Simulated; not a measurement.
# YSe (rocksalt): a single-point run

Wanted: a converged single-point run for YSe (rocksalt), and a check of what comes out. The structure is shown as the input types it.

Program: an electronic-structure code. Level of theory: DFT PBE, scalar-relativistic, plane waves, PAW. These are calculated values, not measurements.

### 1 The starting structure

Symmetry: Fm-3m, No. 225, cubic system. The conventional cell has a = 5.770 Å, b = 5.770 Å, c = 5.770 Å, α = 90.00°, β = 90.00°, γ = 90.00°. Y (site symmetry m-3m) has 6 Se at 2.88 Å as nearest neighbours. Se (site symmetry m-3m) is surrounded by 6 Y at 2.88 Å.

Coordinates:

```
Y Se
1.0
     0.00000    2.88492    2.88492
     2.88492    0.00000    2.88492
     2.88492    2.88492    0.00000
Y Se
1 1
Cartesian
  2.8849 2.8849 2.8849
  0.0000 0.0000 0.0000
```

### 2 Running it

Input file input.yaml:

```yaml
crystal:
  lattice:
    - [0.0, 2.8849177725, 2.8849177725]
    - [2.8849177725, 0.0, 2.8849177725]
    - [2.8849177725, 2.8849177725, 0.0]
  atoms:
    - { symbol: "Y", position: [0.5, 0.5, 0.5] }
    - { symbol: Se, position: [0.0, 0.0, 0.0] }
basis:
  ecutwfc: 420
  ecutrho_ratio: 0
kpoints:
  mp_grid: { grid: [10, 10, 10] }
hamiltonian:
  xc: pbe
scf:
  occupations: { method: gaussian, width: 0.05 }
  max_iter: 75
output:
  forces: true
  stress: true
```

On the command line:

```
$ dft run input.yaml --threads 2 --pin off --max-ram 2662MiB --backend cpu --events-out ev --progress --plain --runs-dir out
```

What happens when this is run?

The run ended at the input check. Its message: «invalid value for `basis.ecutrho_ratio`: must be in [1, 1024]; got 0»

The suspect setting: basis.ecutrho_ratio is 0. The program checks this value's range before starting, and it fails the check.

What to do: set basis.ecutrho_ratio to 4.

Timing: the run behind this (2 atoms in its input) lasted 0.09 s of wall time on 2 threads of Intel Xeon at 2.7 GHz, with a peak memory of 0.085 GiB. The host was shared, so the time is rough. The program was a development build.
